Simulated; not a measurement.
**O (diamond type): how the settings move a single-point run**

Aim: see which settings change the result for O (diamond type), by how much, and at what cost.

Program: an electronic-structure code. Level of theory: reference: DFT, LDA, PAW with the program's default frozen-core files, scalar-relativistic. These are calculated values, not measurements.

## Step 1: The system as given

Symmetry: Fd-3m, No. 227, cubic system. Conventional cell: a = 3.405 Å, b = 3.405 Å, c = 3.405 Å, α = 90.00°, β = 90.00°, γ = 90.00°. Around O (site symmetry -43m) lie 4 O at 1.47 Å.

As a file:

```
CELL_PARAMETERS angstrom
0.00000 1.70247 1.70247
1.70247 0.00000 1.70247
1.70247 1.70247 0.00000
ATOMIC_POSITIONS crystal
O 0.87500 0.87500 0.87500
O 0.12500 0.12500 0.12500
```

## Step 2: Reference

The input, input.yaml:

```yaml
crystal:
  lattice:
    - [0.0, 1.7024689751, 1.7024689751]
    - [1.7024689751, 0.0, 1.7024689751]
    - [1.7024689751, 1.7024689751, 0.0]
  atoms:
    - { symbol: O, position: [-0.125, -0.125, -0.125] }
    - { symbol: O, position: [0.125, 0.125, 0.125] }
kpoints:
  mp_grid: { grid: [14, 14, 14] }
scf:
  occupations: { method: fermi_dirac, width: 0.08 }
hamiltonian:
  xc: lda
  pseudopotentials: { kind: paw }
output:
  forces: true
  stress: true
  eigenvalues: true
  populations: true
```

Run with:

```
> dft run input.yaml --threads 1 --pin off --max-ram 2048MiB --backend cpu --events-out ev --progress --plain --runs-dir out
```

From the output:

```text
[...]
Basis set: ecut = 420 eV, 181 PW (Γ)
[...]
k-points: 104 of 2744
[...]
SCF iter   1: F=—  HF=-1094.408035 eV  |F-HF|=—  |Δ(HF+E_count)|=         —  Δρ=3.31e-2  dr2=4.45e-2  ethr=1.77e-3  ⟨swp⟩=4.4  Hψ=5695  notcnv=0
preconditioner: auto → none  [metal: Δε(μ)=0.035 eV  Ē_g=22.383 eV  σ=0.080 eV  W_gap=0.11  n_scr=0 (ndim 8)  ℏωp=40.9 eV  f_vac=0.000  D(μ)=1.14/eV (n_scr^D=14)]
SCF iter   2: F=—  HF=-1094.389901 eV  |F-HF|=—  |Δ(HF+E_count)|=   1.81e-2  Δρ=9.30e-3  dr2=2.90e-3  ethr=3.71e-4  ⟨swp⟩=2.3  Hψ=2383  notcnv=0
[...]
SCF iter   5: F=-1094.389031 eV  HF=-1094.389031 eV  |F-HF|=4.27e-11  |Δ(HF+E_count)|=   2.42e-8  Δρ=6.21e-6  dr2=9.16e-10  ethr=3.79e-10  ⟨swp⟩=2.4  Hψ=1634  notcnv=0
SCF iter   6: F=-1094.389031 eV  HF=-1094.389031 eV  |F-HF|=1.36e-12  |Δ(HF+E_count)|=  8.53e-11  Δρ=2.04e-7  dr2=2.55e-12  ethr=7.63e-12  ⟨swp⟩=1.6  Hψ=2643  notcnv=0
[...]
SCF converged after 6 iterations
Free energy (F): -1094.389031 eV
[...]
E sigma→0 (E₀):  -1094.377156 eV
[...]
Fermi energy:    17.209911 eV
[...]
  P = ⅓ Tr σ = 401.5554 GPa (4015.554 kbar)
[...]
```

Run time: 1.2 s. Hardware: 1 thread of Arm Neoverse V1, shared host; peak memory 0.25 GiB.

## Step 3: Changing settings: occupations.method cold, occupations.width 0.3

Edit input.yaml of step 2 so:

```diff
@@ -11,3 +11,3 @@
 scf:
-  occupations: { method: fermi_dirac, width: 0.08 }
+  occupations: { method: cold, width: 0.3 }
 hamiltonian:
```

Run with:

```
> dft run input.yaml --threads 1 --pin off --max-ram 2048MiB --backend cpu --events-out ev --progress --plain --runs-dir out
```

Log:

```text
Engine: dft
Pseudopotentials: kind: paw
Pseudopotential: O, paw, valence charge 6, recommended cutoff 420 eV (normal)
Functional definition: SPW92
  exchange = slater_x
  correlation = pw_c
Crystal: 2 atoms, lattice volume = 9.869 Å³
Basis set: ecut = 420 eV, 181 PW (Γ)
Bands: 10, of which v1, the nominal top of the filled ones, is band 6 counted from 1 (5 counted from 0)
Symmetry: 48 space group operations
Space group: Fd-3m (ITA 227), of the structure as read, at distance tolerance 2.1e-5 Å
k-points: 104 of 2744
Non-local potential: O, projectors of the file, l = 0: 2, l = 1: 2, l = 2: 1
PAW form: soft (Blöchl's): semilocal exchange-correlation on the pseudo side does not see the compensation charge
PAW frozen core: O, regenerated for the run's functional, and the local potential with it (the file was generated under x = pbe(κ = 0.804, μ = 0.2195149727645171), c = pbe(β = 0.06672455060314922))
PAW one-centre angular grid: O, 110 points (default); XC on 64 Gauss nodes
Initial density: superposition of atomic densities (neutral atoms: chi_scale 0, normalization atom), corrected by the library's trained network
Initial wavefunctions: pseudopotential atomic-orbital guess
Functional: x = slater, c = lda
SCF iter   1: F=—  HF=-1094.395676 eV  |F-HF|=—  |Δ(HF+E_count)|=         —  Δρ=3.31e-2  dr2=4.45e-2  ethr=1.77e-3  ⟨swp⟩=4.3  Hψ=5697  notcnv=0
preconditioner: auto → none  [metal: Δε(μ)=0.035 eV  Ē_g=22.383 eV  σ=0.300 eV  W_gap=0.08  n_scr=0 (ndim 8)  ℏωp=40.9 eV  f_vac=0.000  D(μ)=1.25/eV (n_scr^D=14)]
SCF iter   2: F=—  HF=-1094.377530 eV  |F-HF|=—  |Δ(HF+E_count)|=   1.81e-2  S|Δr|=    0.00e0  Δρ=9.30e-3  dr2=2.90e-3  ethr=3.71e-4  ⟨swp⟩=1.3  Hψ=2027  notcnv=0
SCF iter   3: F=—  HF=-1094.376637 eV  |F-HF|=—  |Δ(HF+E_count)|=   8.93e-4  S|Δr|=    0.00e0  Δρ=1.24e-3  dr2=2.06e-5  ethr=2.42e-5  ⟨swp⟩=2.3  Hψ=1647  notcnv=0
SCF iter   4: F=—  HF=-1094.376663 eV  |F-HF|=—  |Δ(HF+E_count)|=   2.58e-5  S|Δr|=    0.00e0  Δρ=3.01e-5  dr2=5.92e-8  ethr=8.33e-10  ⟨swp⟩=4.2  Hψ=5873  notcnv=0
SCF iter   5: F=-1094.376663 eV  HF=-1094.376663 eV  |F-HF|=5.59e-11  |Δ(HF+E_count)|=   3.12e-8  S|Δr|=    0.00e0  Δρ=5.72e-6  dr2=7.83e-10  ethr=4.93e-10  ⟨swp⟩=2.3  Hψ=3741  notcnv=0
SCF 1 converged in 5 iterations: F = -1094.376663 eV  dr2 = 7.83e-10
SCF converged after 5 iterations
Stability not checked: this state was not tested for a lower state beside it, because cold or Methfessel-Paxton smearing, or corrected tetrahedra, fill the levels in a way that the test cannot read (fill_not_monotonic; see scf.lower_state_search)
Free energy (F): -1094.376663 eV
Harris-Foulkes:  -1094.376663 eV  (|F-HF|=5.59e-11)
Internal energy: -1094.372597 eV  (E = F + TS)
E sigma→0 (E₀):  -1094.375308 eV
Entropy (-TS):   -0.004066 eV (-2.033 meV/atom)
Fermi energy:    17.215869 eV
--- Per-component energies (eV) ---
  E_band       = 45.502431
  E_kinetic    = 373.851630
  E_local      = -450.756518  (includes V_loc(G=0)·N_el)
  E_nonlocal   = 103.706141
  E_hartree    = 142.731055
  E_xc         = -151.720107
  E_vxc        = -195.184395  (∫ρ·V_xc dr)
  E_paw        = -292.266445  (= ΣΔE_a)
  E_vpaw       = -71.581149  (= ΣTr[D̂ρ^β])
  E_aug_tail   = 0.004763  (compensation charges beyond the density's cutoff)
  E_ewald      = -820.116958
  E_core_change = 0.193843  (= ΣΔE_core)
  E_smearing   = -0.004066  (= −TS)
  E_closure    = 0.000000  (closes the sum)
  Σ components = -1094.376663   (vs F -1094.376663, Δ=0.00e0)
--- Forces (eV/Å), atoms counted from 1 ---
  atom   1  O     -0.00000000    -0.00000000    -0.00000000
  atom   2  O     -0.00000000    -0.00000000    -0.00000000
  max |Σ_I F_I| component: 2.96e-16 eV/Å
--- Stress (GPa, compression-positive) ---
      401.356867       0.000000      -0.000000
        0.000000     401.356867       0.000000
       -0.000000      -0.000000     401.356867
  P = ⅓ Tr σ = 401.3569 GPa (4013.569 kbar)
--- Band table (eV; the first three rows and the last of 104) ---
  k-point 0: bands = ["-15.9596", "8.2030", "8.2030", "8.2030", "9.1846", "14.4393", "14.4393", "14.4393", "29.2893", "45.1784"]
  k-point 1: bands = ["-15.8194", "6.4914", "8.0329", "8.0329", "10.3454", "14.6530", "14.6530", "14.7637", "29.5490", "42.9774"]
  k-point 2: bands = ["-15.4032", "4.1346", "7.6101", "7.6101", "11.0438", "15.1885", "15.1885", "15.8065", "30.2028", "41.3314"]
  k-point 103: bands = ["-7.3609", "-7.3609", "1.9605", "1.9605", "16.2765", "16.2765", "19.9936", "19.9936", "31.5178", "31.5178"]
--- Löwdin populations: 2 sites ---
  site symbol       q [e]
     0      O      5.9574
     1      O      5.9574
  spilling = 0.007103 (of n_electrons = 12.000000)
```

Wall time 1.3 s (1 thread of Arm Neoverse V1, shared host); peak memory 0.24 GiB.

Changing the smearing moves the energy by +0.9 meV/atom (σ→0 values). Cost: 5 SCF cycles against 6.

## Step 4: All runs together

```csv
run,ending,energy change,pressure (GPa),gap (eV),force (eV/Å),cycles,time
reference,converged,0,401.6,0.00,0.00,6,1.2 s
"1: occupations.method cold, occupations.width 0.3",converged,+0.9 meV/atom (σ→0),401.4,0.00,0.00,5,1.3 s
```

Residual by cycle in the longest SCF loop of each run; runs are numbered as in the table. The quantity is the density residual dr2, in eV.

```csv
cycle,reference,run 1
1,0.0445,0.0445
2,0.0029,0.0029
3,2.1e-5,2.1e-5
4,4.5e-8,5.9e-8
5,9.2e-10,7.8e-10
6,2.5e-12,-
```

**Reading.** Changing the smearing moves the energy by +0.9 meV/atom (σ→0 values). Cost: 5 SCF cycles against 6. Semilocal functionals close small gaps, so the missing gap need not be the real solid's. The structure is not at rest: the sound run finds 402 GPa, so these are no properties of the relaxed crystal. 
